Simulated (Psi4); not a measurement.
**revSCAN/def2-SVP (density fitting, core potential) run of PbO (SMILES [O][Pb])**

Aim: the energy change on altering one bond length of PbO at revSCAN/def2-SVP (density fitting, core potential), from 2 runs. 

The calculation is run with Psi4 1.11.

9 further runs of the same task are left out: 6 that didn't finish, 3 set aside as unsound or not needed.

## Step 1: The molecule

PbO has 2 atoms, charge 0, and is taken as a singlet. As SMILES, `[O][Pb]`. The bond length is the measured one.

Bond lengths: O1–Pb2 1.922 Å.

## Step 2: Energy and one-electron properties at revSCAN/def2-SVP (density fitting, core potential)

The input, run.py:

```python
import psi4

psi4.set_memory(1600000000)
psi4.set_num_threads(1)
psi4.core.set_output_file('psi4.out', False)

geom = psi4.geometry("""
O
Pb 1 1.921813
units angstrom
no_reorient
no_com
""")

psi4.set_options(dict(basis='def2-SVP'))

e, wfn = psi4.energy('revscan', molecule=geom, return_wfn=True)
psi4.oeprop(wfn, 'MULLIKEN_CHARGES', 'DIPOLE', 'WIBERG_LOWDIN_INDICES', title='REVSCAN')
print(f'total energy {e:.8f} hartree = {e * 27.211386:.5f} eV')
```

Launch:

```sh
$ python run.py
```

psi4.out:

```text
[...]
    !!!  WARNING: ECP capability is in beta. Please check occupations closely.  !!!
[...]
  Running in c2v symmetry.
[...]
  Nuclear repulsion =   48.462149583710797
[...]
  Multiplicity = 1
[...]
  Nalpha       = 15
  Nbeta        = 15
[...]
    Number of basis functions: 40
[...]
   @DF-RKS iter   1:  -267.61190110291074   -1.20330e+00   4.19775e-02 DIIS/ADIIS
[...]
   @DF-RKS iter  10:  -268.09698440434886   -1.84096e-08   2.61262e-07 DIIS
[...]
    Orbital Energies [Eh]
    ---------------------
    Doubly Occupied:
       1A1   -18.931938     2A1    -5.488016     1B1    -3.318922
       1B2    -3.318922     3A1    -3.307192     4A1    -0.880183
       1A2    -0.819629     5A1    -0.819628     2B1    -0.810095
       2B2    -0.810095     6A1    -0.747000     7A1    -0.445736
       3B1    -0.234537     3B2    -0.234537     8A1    -0.229161
[...]
  @DF-RKS Final Energy:  -268.09698440434886
   => Energetics <=
    Nuclear Repulsion Energy =             48.4621495837107972
    One-Electron Energy =                -536.9390204069528636
    Two-Electron Energy =                 245.0730476727142104
    DFT Exchange-Correlation Energy =     -24.6931612538210459
    Empirical Dispersion Energy =           0.0000000000000000
    VV10 Nonlocal Energy =                  0.0000000000000000
    Total Energy =                       -268.0969844043488592
[...]
 Multipole Moments:
 ------------------------------------------------------------------------------------
     Multipole            Electronic (a.u.)      Nuclear  (a.u.)        Total (a.u.)
 ------------------------------------------------------------------------------------
 L = 1.  Multiply by 2.5417464519 to convert [e a0] to [Debye]
 Dipole X            :          0.0000000            0.0000000            0.0000000
 Dipole Y            :          0.0000000            0.0000000            0.0000000
 Dipole Z            :         22.8895753          -21.2728729            1.6167023
 Magnitude           :                                                    1.6167023
[...]
  Mulliken Charges: (a.u.)
   Center  Symbol    Alpha    Beta     Spin     Total
       1     O     4.28426  4.28426  0.00000 -0.56851
       2    PB    10.71574 10.71574  0.00000  0.56851
   Total alpha = 15.00000, Total beta = 15.00000, Total charge = -0.00000
  Wiberg Bond Indices using Orthogonal Lowdin Orbitals:
[...]
```

The script printed:

```text
total energy -268.09698440 hartree = -7295.29053 eV
```

Run time: 3.6 s. Hardware: 1 thread of AMD EPYC 7B13 (Zen 3), shared host; peak memory 0.31 GiB.

Atomic charges (e):

| atom | Mulliken |
| --- | --- |
| O1 | -0.569 |
| Pb2 | +0.569 |

## Step 3: The distorted shape

The input, job.dat:

```
memory 1600 MB

molecule m {
  0 1
  O
  Pb 1 3.2671
  no_reorient
  no_com
}

set globals {
  basis def2-SVP
}

energy_value, wavefunction = energy("revscan", return_wfn=True)
oeprop(wavefunction, "MULLIKEN_CHARGES", "DIPOLE", "WIBERG_LOWDIN_INDICES", title="REVSCAN")
```

Launch:

```sh
$ psi4 job.dat job.out -n 1
```

job.out:

```text
[...]
    !!!  WARNING: ECP capability is in beta. Please check occupations closely.  !!!
[...]
  Running in c2v symmetry.
[...]
  Nuclear repulsion =   28.506990627137217
[...]
  Multiplicity = 1
[...]
  Nalpha       = 15
  Nbeta        = 15
[...]
    Number of basis functions: 40
[...]
   @DF-RKS iter   1:  -266.96451025651925   -7.98229e-01   4.73446e-02 ADIIS/DIIS
[...]
   @DF-RKS iter  19:  -267.90749816425591   -1.50675e-09   7.75369e-07 DIIS
[...]
    Orbital Energies [Eh]
    ---------------------
    Doubly Occupied:
       1A1   -18.932989     2A1    -5.541285     1B1    -3.368021
       1B2    -3.368021     3A1    -3.365167     1A2    -0.863965
       4A1    -0.863965     2B1    -0.860776     2B2    -0.860776
       5A1    -0.859376     6A1    -0.745288     7A1    -0.503537
       8A1    -0.196167     3B2    -0.177847     3B1    -0.177847
[...]
  @DF-RKS Final Energy:  -267.90749816425591
   => Energetics <=
    Nuclear Repulsion Energy =             28.5069906271372169
    One-Electron Energy =                -496.2220876925133553
    Two-Electron Energy =                 224.2833617308105829
    DFT Exchange-Correlation Energy =     -24.4757628296903604
    Empirical Dispersion Energy =           0.0000000000000000
    VV10 Nonlocal Energy =                  0.0000000000000000
    Total Energy =                       -267.9074981642559123
[...]
 Multipole Moments:
 ------------------------------------------------------------------------------------
     Multipole            Electronic (a.u.)      Nuclear  (a.u.)        Total (a.u.)
 ------------------------------------------------------------------------------------
 L = 1.  Multiply by 2.5417464519 to convert [e a0] to [Debye]
 Dipole X            :          0.0000000            0.0000000            0.0000000
 Dipole Y            :          0.0000000            0.0000000            0.0000000
 Dipole Z            :         38.8750963          -36.1640821            2.7110142
 Magnitude           :                                                    2.7110142
[...]
  Mulliken Charges: (a.u.)
   Center  Symbol    Alpha    Beta     Spin     Total
       1     O     4.19516  4.19516  0.00000 -0.39031
       2    PB    10.80484 10.80484  0.00000  0.39031
   Total alpha = 15.00000, Total beta = 15.00000, Total charge = -0.00000
  Wiberg Bond Indices using Orthogonal Lowdin Orbitals:
[...]
```

Wall time 4.8 s (1 thread of AMD EPYC 7B13 (Zen 3), shared host); peak memory 0.3 GiB.

Atomic charges (e):

| atom | Mulliken |
| --- | --- |
| O1 | -0.390 |
| Pb2 | +0.390 |

## Step 4: Summary of results

At revSCAN/def2-SVP (density fitting, core potential):

| quantity | value |
| --- | --- |
| first shape: total energy | -268.09698 Eh |
| first shape: dipole moment | 4.11 D |
| first shape: HOMO energy | -6.24 eV |
| first shape: LUMO energy | -2.62 eV |
| first shape: HOMO–LUMO gap | 3.62 eV |
| distorted shape: total energy | -267.90750 Eh |
| distorted shape: dipole moment | 6.89 D |
| distorted shape: HOMO energy | -4.84 eV |
| distorted shape: LUMO energy | -4.35 eV |
| distorted shape: HOMO–LUMO gap | 0.49 eV |
| energy change with the O1–Pb2 bond stretched from 1.922 to 3.267 Å | 5.156 eV |

In words: One bond (distorted shape) is far stretched, which a spin-restricted single reference describes badly; a broken-symmetry solution may lie lower. With the O1–Pb2 bond stretched from 1.922 to 3.267 Å the energy rises by 5.16 eV (119 kcal/mol). The first shape isn't relaxed at this level, so the change isn't measured from a minimum. A restricted reference can't describe the breaking bond well at this length.
